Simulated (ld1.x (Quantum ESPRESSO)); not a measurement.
# A PAW potential for ruthenium, from input to tests

Do these settings give a usable potential? It is generated, then checked for transferability, scattering, ghosts and hardness.

Program: ld1.x (Quantum ESPRESSO) 7.5. Reference atom: PBEsol, scalar-relativistic, spherical and spin-unpolarised. All values are calculated.

### 1 The atom and the settings

Typed settings, in words:

```json
{
  "element": "ruthenium (Ru, Z = 44)",
  "type": "PAW",
  "frozen core": "[Kr]",
  "valence charge": "8",
  "reference configuration": "4d7 5s0.5 5p0 (charge +0.5)",
  "partial waves": "5s (bound): rcut 2.05, rcutus 2.65 bohr; 5s channel at 0.55 Ry: rcut 2.05, rcutus 2.65 bohr; 5p (bound, empty): rcut 2.60, rcutus 3.30 bohr; 5p channel at 2.1 Ry: rcut 2.60, rcutus 3.30 bohr; 4d (bound): rcut 1.15, rcutus 1.35 bohr; 4d channel at -0.25 Ry: rcut 1.15, rcutus 1.35 bohr",
  "local potential": "all-electron potential smoothed inside 1.45 bohr (lloc = -1)",
  "core correction": "not asked for",
  "augmentation charge": "PSQ, inside the norm-conserving radii"
}
```

An earlier all-electron run gives the scale for the radii.

All-electron outer shells of the reference configuration (PBEsol, scalar-relativistic, ld1.x):

| shell | level (eV) | outermost node (bohr) | outermost maximum (bohr) |
| --- | --- | --- | --- |
| 4s | -79.85 | 0.48 | 0.92 |
| 4p | -49.93 | 0.49 | 0.98 |
| 4d | -8.73 | 0.48 | 1.21 |
| 5s | -7.27 | 1.23 | 2.66 |
| 5p | -3.31 | 1.40 | 3.50 |

### 2 Generation

File Ru.in:

```
 &input
   title='Ru', zed=44., rel=1, dft='PBESOL', iswitch=3,
   config='[Kr] 4d7 5s0.5 5p0',
   nld=3, rlderiv=3.60, eminld=-3.0, emaxld=5.0, deld=0.02
 /
 &inputp
   pseudotype=3, lpaw=.true., tm=.true., lloc=-1, rcloc=1.45,
   nlcc=.false.,
   which_augfun='PSQ', rmatch_augfun_nc=.true.,
   file_pseudopw='Ru.UPF', file_wfcaegen='ae.wfc', file_wfcncgen='nc.wfc', file_beta='beta', file_chi='chi', file_wfcusgen='us.wfc'
 /
6
5S  1  0   0.50   0.00  2.05  2.65  0.0
5S  1  0   0.00   0.55  2.05  2.65  0.0
5P  2  1   0.00   0.00  2.60  3.30  0.0
5P  2  1   0.00   2.10  2.60  3.30  0.0
4D  3  2   7.00   0.00  1.15  1.35  0.0
4D  3  2   0.00  -0.25  1.15  1.35  0.0
 &test
   configts(1)='4d7 5s0.5 5p0'
 /
```

Command:

```sh
$ ld1.x < Ru.in > Ru.out
```

Output in Ru.out (without the banner and most projector matrices):

```text
     Program LD1 v.7.5
     --------------------------- All-electron run ----------------------------

     Ru
     scalar relativistic calculation

     atomic number is 44.00
     dft =PBESOL   lsd =0 sic =0 latt =0  beta=0.20 tr2=1.0E-14
     Exchange-correlation= PBESOL
                           (   1   4  10   8   0   0   0)
     mesh =1233 r(mesh) = 101.06970 a.u. xmin = -7.00 dx = 0.01250
     1 Ry =  13.60569312 eV, c = 137.03599908

     n l     nl                  e(Ry)          e(Ha)          e(eV)
     1 0     1S 1( 2.00)     -1611.6804      -805.8402    -21928.0294
     2 0     2S 1( 2.00)      -231.9591      -115.9796     -3155.9649
     2 1     2P 1( 6.00)      -207.8125      -103.9063     -2827.4337
     3 0     3S 1( 2.00)       -41.0396       -20.5198      -558.3722
     3 1     3P 1( 6.00)       -33.1060       -16.5530      -450.4300
     4 0     4S 1( 2.00)        -5.8686        -2.9343       -79.8467
     4 1     4P 1( 6.00)        -3.6698        -1.8349       -49.9306
     3 2     3D 1(10.00)       -20.3302       -10.1651      -276.6069
     4 2     4D 1( 7.00)        -0.6420        -0.3210        -8.7355
     5 0     5S 1( 0.50)        -0.5342        -0.2671        -7.2687
     5 1     5P 1( 0.00)        -0.2433        -0.1217        -3.3107

     final scf error:  6.4E-15 reached in  28 iterations

     Etot =   -9056.658789 Ry,   -4528.329395 Ha, -123222.120203 eV

     Ekin =    9364.771049 Ry,    4682.385524 Ha,  127414.201059 eV
     Encl =  -21841.697665 Ry,  -10920.848833 Ha, -297171.435716 eV
     Eh   =    3682.177043 Ry,    1841.088521 Ha,   50098.570866 eV
     Exc  =    -261.909216 Ry,    -130.954608 Ha,   -3563.456412 eV

     normalization and overlap integrals

     s(1S/1S) =  1.000000  <r> =   0.0334  <r2> =    0.0015  r(max) =   0.0216
     s(2S/2S) =  1.000000  <r> =   0.1457  <r2> =    0.0250  r(max) =   0.1229
     s(2P/2P) =  1.000000  <r> =   0.1270  <r2> =    0.0197  r(max) =   0.0981
     s(3S/3S) =  1.000000  <r> =   0.4030  <r2> =    0.1859  r(max) =   0.3600
     s(3P/3P) =  1.000000  <r> =   0.4033  <r2> =    0.1891  r(max) =   0.3555
     s(4S/4S) =  1.000000  <r> =   1.0190  <r2> =    1.1778  r(max) =   0.9193
     s(4P/4P) =  1.000000  <r> =   1.1290  <r2> =    1.4635  r(max) =   0.9785
     s(3D/3D) =  1.000000  <r> =   0.3843  <r2> =    0.1768  r(max) =   0.3022
     s(4D/4D) =  1.000000  <r> =   1.6717  <r2> =    3.4622  r(max) =   1.2102
     s(5S/5S) =  1.000000  <r> =   3.1792  <r2> =   11.5784  r(max) =   2.6600
     s(5P/5P) =  1.000000  <r> =   4.3837  <r2> =   22.3498  r(max) =   3.5019

     ------------------------ End of All-electron run ------------------------

     --------------------- Generating PAW atomic setup --------------------

      Generating local potential from pseudized AE potential:
      Matching radius rcloc =   1.4500

      Local pseudo, rcloc= 1.442 Estimated cut-off energy=    12.00 Ry

      Computing core charge for PAW:

       r > 1.10 : true rho core
       r < 1.10 : rho core = a sin(br)/r    a=  11.84  b=   2.17

      Integrated core pseudo-charge :   9.79
      Wfc-us  5S rcutus= 2.627  Estimated cut-off energy=     6.41 Ry
      Wfc-us  5S rcutus= 2.627  Estimated cut-off energy=     8.28 Ry
      Wfc-us  5P rcutus= 3.290  Estimated cut-off energy=     6.84 Ry
      Wfc-us  5P rcutus= 3.290  Estimated cut-off energy=    13.61 Ry
      Wfc-us  4D rcutus= 1.338  Estimated cut-off energy=    62.60 Ry
      Wfc-us  4D rcutus= 1.338  Estimated cut-off energy=    63.43 Ry

     Required augmentation: PSQ   radius:    3.300000

     Q pseudized with Bessel functions
     Expected ecutrho=     308.8402 due to l1=  2   l2=  2

     Estimated PAW energy = -284.243528 Ryd

     The PAW screened D coefficients
     0.98980     1.05929     0.00000     0.00000     0.00000     0.00000
     1.05929     1.14104     0.00000     0.00000     0.00000     0.00000
     0.00000     0.00000     0.27720     0.43727     0.00000     0.00000
     0.00000     0.00000     0.43727     0.84619     0.00000     0.00000
     0.00000     0.00000     0.00000     0.00000    -0.00284    -0.00450
     0.00000     0.00000     0.00000     0.00000    -0.00450    -0.00510

     The PAW descreened D coefficients (US)
     1.02674     0.97625     0.00000     0.00000     0.00000     0.00000
     0.97625     0.92187     0.00000     0.00000     0.00000     0.00000
     0.00000     0.00000     0.33915     0.74517     0.00000     0.00000
     0.00000     0.00000     0.74517    -0.03473     0.00000     0.00000
     0.00000     0.00000     0.00000     0.00000     0.50909     0.40249
     0.00000     0.00000     0.00000     0.00000     0.40249     0.32007

     ------------------- End of pseudopotential generation -------------------

     [... the all-electron block is printed once more ...]


     Computing logarithmic derivative in   3.61315
     Computing logarithmic derivative in   3.61315
     Computing the partial wave expansion
     R is outside the sphere for l=    0 j= 0.00
     R is outside the sphere for l=    0 j= 0.00
     R is outside the sphere for l=    1 j= 0.00
     R is outside the sphere for l=    1 j= 0.00
     R is outside the sphere for l=    2 j= 0.00
     R is outside the sphere for l=    2 j= 0.00

     ---------------------- Testing the pseudopotential ----------------------

     Ru
     scalar relativistic calculation

     atomic number is 44.00   valence charge is  8.00
     dft = SLA  PW   PSX  PSC   lsd =0 sic =0 latt =0  beta=0.20 tr2=1.0E-14
     mesh =1233 r(mesh) = 101.06970 xmin = -7.00 dx = 0.01250

     n l     nl             e AE (Ry)        e PS (Ry)    De AE-PS (Ry)
     3 2     4D   1( 7.00)       -0.64205       -0.64206        0.00001
     1 0     5S   1( 0.50)       -0.53424       -0.53425        0.00000
     2 1     5P   1( 0.00)       -0.24333       -0.24333        0.00000

     eps = 3.9E-15  iter =  8

     Etot =   -9056.658789 Ry,   -4528.329395 Ha, -123222.120203 eV
     Etotps =  -284.243532 Ry,    -142.121766 Ha,   -3867.330268 eV

     Ekin =      77.835679 Ry,      38.917839 Ha,    1059.008360 eV
     Encl =    -129.538229 Ry,     -64.769114 Ha,   -1762.457389 eV
     Ehrt =      29.368253 Ry,      14.684127 Ha,     399.575441 eV
     Ecxc =    -261.909235 Ry,    -130.954618 Ha,   -3563.456680 eV

     ---------------------- End of pseudopotential test ----------------------
```

Run time: 1.4 s. Hardware: 1 thread of Neoverse-V1, shared host. This counts the later configuration tests of the new file too.

All-electron and pseudo partial waves u(r) = r·R(r), from the program's wave files:

```tsv
r (bohr)	4d AE	4d PS
0.165	-0.3197	0.0139
0.330	-0.3210	0.0988
0.495	0.0274	0.2726
0.660	0.3823	0.4893
0.825	0.6289	0.6753
0.990	0.7624	0.7832
1.155	0.8114	0.8164
1.320	0.8068	0.8068
1.485	0.7714	0.7714
1.650	0.7203	0.7203
1.815	0.6628	0.6628
1.980	0.6040	0.6040
2.145	0.5469	0.5469
2.310	0.4931	0.4931
2.475	0.4432	0.4432
2.640	0.3973	0.3973
2.805	0.3556	0.3556
2.970	0.3178	0.3178
3.135	0.2836	0.2836
3.300	0.2528	0.2528
3.465	0.2251	0.2251
3.630	0.2003	0.2003
3.795	0.1781	0.1781
3.960	0.1583	0.1583
4.125	0.1406	0.1406
4.290	0.1248	0.1248
```

### 3 Testing the new file in other configurations

File Ru.test.in:

```
 &input
   title='Ru', zed=44., rel=1, dft='PBESOL', iswitch=2,
   config='[Kr] 4d7 5s0.5 5p0'
 /
 &test
   file_pseudo='Ru.UPF', nconf=8,
   configts(1)='4d7 5s0.5 5p0',
   configts(2)='4d7 5s1 5p0',
   configts(3)='4d7 5s0 5p0',
   configts(4)='4d6 5s0 5p0',
   configts(5)='4d7.5 5s0.5 5p0',
   configts(6)='4d5 5s0 5p0',
   configts(7)='4d6 5s1 5p0',
   configts(8)='4d6 5s1 5p1'
 /
```

Command:

```sh
$ ld1.x < Ru.test.in > Ru.test.out
```

Ru.test.out, the pseudopotential blocks:

```text
     ---------------------- Testing the pseudopotential ----------------------

     Ru
     scalar relativistic calculation

     atomic number is 44.00   valence charge is  8.00
     dft =SLA  PW   PSX  PSC   lsd =0 sic =0 latt =0  beta=0.20 tr2=1.0E-14
     mesh =1233 r(mesh) = 101.06970 xmin = -7.00 dx = 0.01250

     n l     nl             e AE (Ry)        e PS (Ry)    De AE-PS (Ry)
     3 2     4D   1( 7.00)       -0.64205       -0.64206        0.00001
     1 0     5S   1( 0.50)       -0.53424       -0.53425        0.00000
     2 1     5P   1( 0.00)       -0.24333       -0.24333        0.00000

     eps = 3.7E-15  iter =  8

     Etot =   -9056.658789 Ry,   -4528.329395 Ha, -123222.120204 eV
     Etotps =  -284.243532 Ry,    -142.121766 Ha,   -3867.330268 eV

     Ekin =      77.835678 Ry,      38.917839 Ha,    1059.008344 eV
     Encl =    -129.538228 Ry,     -64.769114 Ha,   -1762.457374 eV
     Ehrt =      29.368253 Ry,      14.684127 Ha,     399.575441 eV
     Ecxc =    -261.909235 Ry,    -130.954618 Ha,   -3563.456678 eV

     ---------------------- End of pseudopotential test ----------------------

     ---------------------- Testing the pseudopotential ----------------------

     Ru
     [...]
     n l     nl             e AE (Ry)        e PS (Ry)    De AE-PS (Ry)
     3 2     4D   1( 7.00)       -0.38341       -0.38336       -0.00004
     1 0     5S   1( 1.00)       -0.31370       -0.31402        0.00032
     2 1     5P   1( 0.00)       -0.06357       -0.06357        0.00000

     eps = 6.4E-16  iter = 25

     Etot =   -9056.870064 Ry,   -4528.435032 Ha, -123224.994752 eV
     Etotps =  -284.454977 Ry,    -142.227488 Ha,   -3870.207124 eV
     dEtot_ae =      -0.211275 Ry
     dEtot_ps =      -0.211445 Ry,   Delta E=       0.000170 Ry

     [...]
     ---------------------- End of pseudopotential test ----------------------
```

6 tests gave no usable energy difference (4d7 5s0 5p0; 4d6 5s0 5p0; 4d7.5 5s0.5 5p0; 4d5 5s0 5p0; others); the test run stopped with "negative rho".

The tests as a table, with energies relative to 4d7 5s0.5 5p0.

```tsv
valence configuration	charge	ΔE all-electron (eV)	error AE − PS (meV)
4d7 5s1 5p0	0	-2.875	+2.3
```

### 4 Scattering by logarithmic derivatives

Taken from the files of the generation run. The phase is arctan(r·u′/u) with u = r·R, unwrapped, with energies in Ry. A pole is an energy at which the radial function vanishes at the test radius. The pseudo phase is shifted by a multiple of π to meet the all-electron one at the reference energy. Levels narrower than the energy grid can be missing from the poles. Left out: d, where the overlap operator is not positive , so their phases aren't trusted. The last column is the largest difference on the grid between −1 and +1 Ry.

```tsv
channel	radius (bohr)	reference (Ry)	poles AE	poles PS	window around the reference with phases within 0.05 rad (Ry)	largest difference near zero (rad)
s	3.61	-0.53	0.09, 4.28	0.09, 4.08	below 4.9	0.000
p	3.61	-0.24	0.82	-1.46, 0.82	above -1.4	0.002
```

Phases (rad) along the scan:

```tsv
E (Ry)	p AE	p PS	s AE	s PS
-3.00	1.397	4.537	1.387	1.387
-2.52	1.377	4.516	1.363	1.363
-2.04	1.348	4.487	1.326	1.326
-1.56	1.302	4.428	1.255	1.255
-1.08	1.211	1.215	1.052	1.051
-0.60	0.936	0.937	-0.567	-0.567
-0.12	-0.647	-0.646	-1.481	-1.481
0.36	-1.408	-1.408	-1.647	-1.647
0.84	-1.577	-1.576	-1.761	-1.761
1.32	-1.674	-1.674	-1.944	-1.945
1.80	-1.782	-1.782	-2.668	-2.684
2.28	-2.017	-2.017	-4.176	-4.192
2.76	-3.250	-3.252	-4.498	-4.508
3.24	-4.339	-4.342	-4.607	-4.616
3.72	-4.544	-4.547	-4.665	-4.677
4.20	-4.626	-4.631	-4.706	-4.723
4.68	-4.675	-4.681	-4.741	-4.772
```

### 5 Cutoff and ghost test in a Bessel basis

This step uses the generator's waves and projectors in a separate script. Basis: spherical Bessel functions vanishing at 20 bohr, q² up to the cutoff; potential fixed at the reference.

No cutoffs are read. The overlap operator is not positive in d (lowest eigenvalue -58.928), so the test is not defined there. Ghost test: ghost states, bound below the all-electron valence or empty levels of the same l: s at -186.6 eV, p at -19.9 eV (d not tested).

### 6 Summary of results

```
                                                quantity                                         value
                                                 cutoffs                                not determined
                                            bound ghosts               s at -186.56 eV, p at -19.89 eV
                            largest test error (AE − PS)  +2.3 meV, for 4d7 5s1 5p0 (6 tests unsolved)
largest phase difference near zero energy, channels read                                     0.002 rad
         lowest eigenvalue of the overlap (Bessel basis)                                   -58.928 (d)
               density cutoff estimated by the generator                                        309 Ry
```

What this shows: A bound ghost (s, p) makes it unfit for use: electrons can fall into a state that the atom doesn't have. The overlap operator is not positive definite in d, so a plane-wave run would break down once the basis is large enough. The worst unpolarised test, 4d7 5s1 5p0, is off by 2.3 meV on 2.9 eV; by total energies transferability rates as very good where solved. Atomic tests can pass in spite of a ghost, since they solve only for the levels asked. The test run broke off, so later configurations gave nothing; the verdict rests on few tests. No cutoffs are read. Near zero energy the phases of the channels with partial waves that could be evaluated agree within 0.002 rad. The pseudo curves have a pole with no partner nearby in the atom's: p at -1.46 Ry.
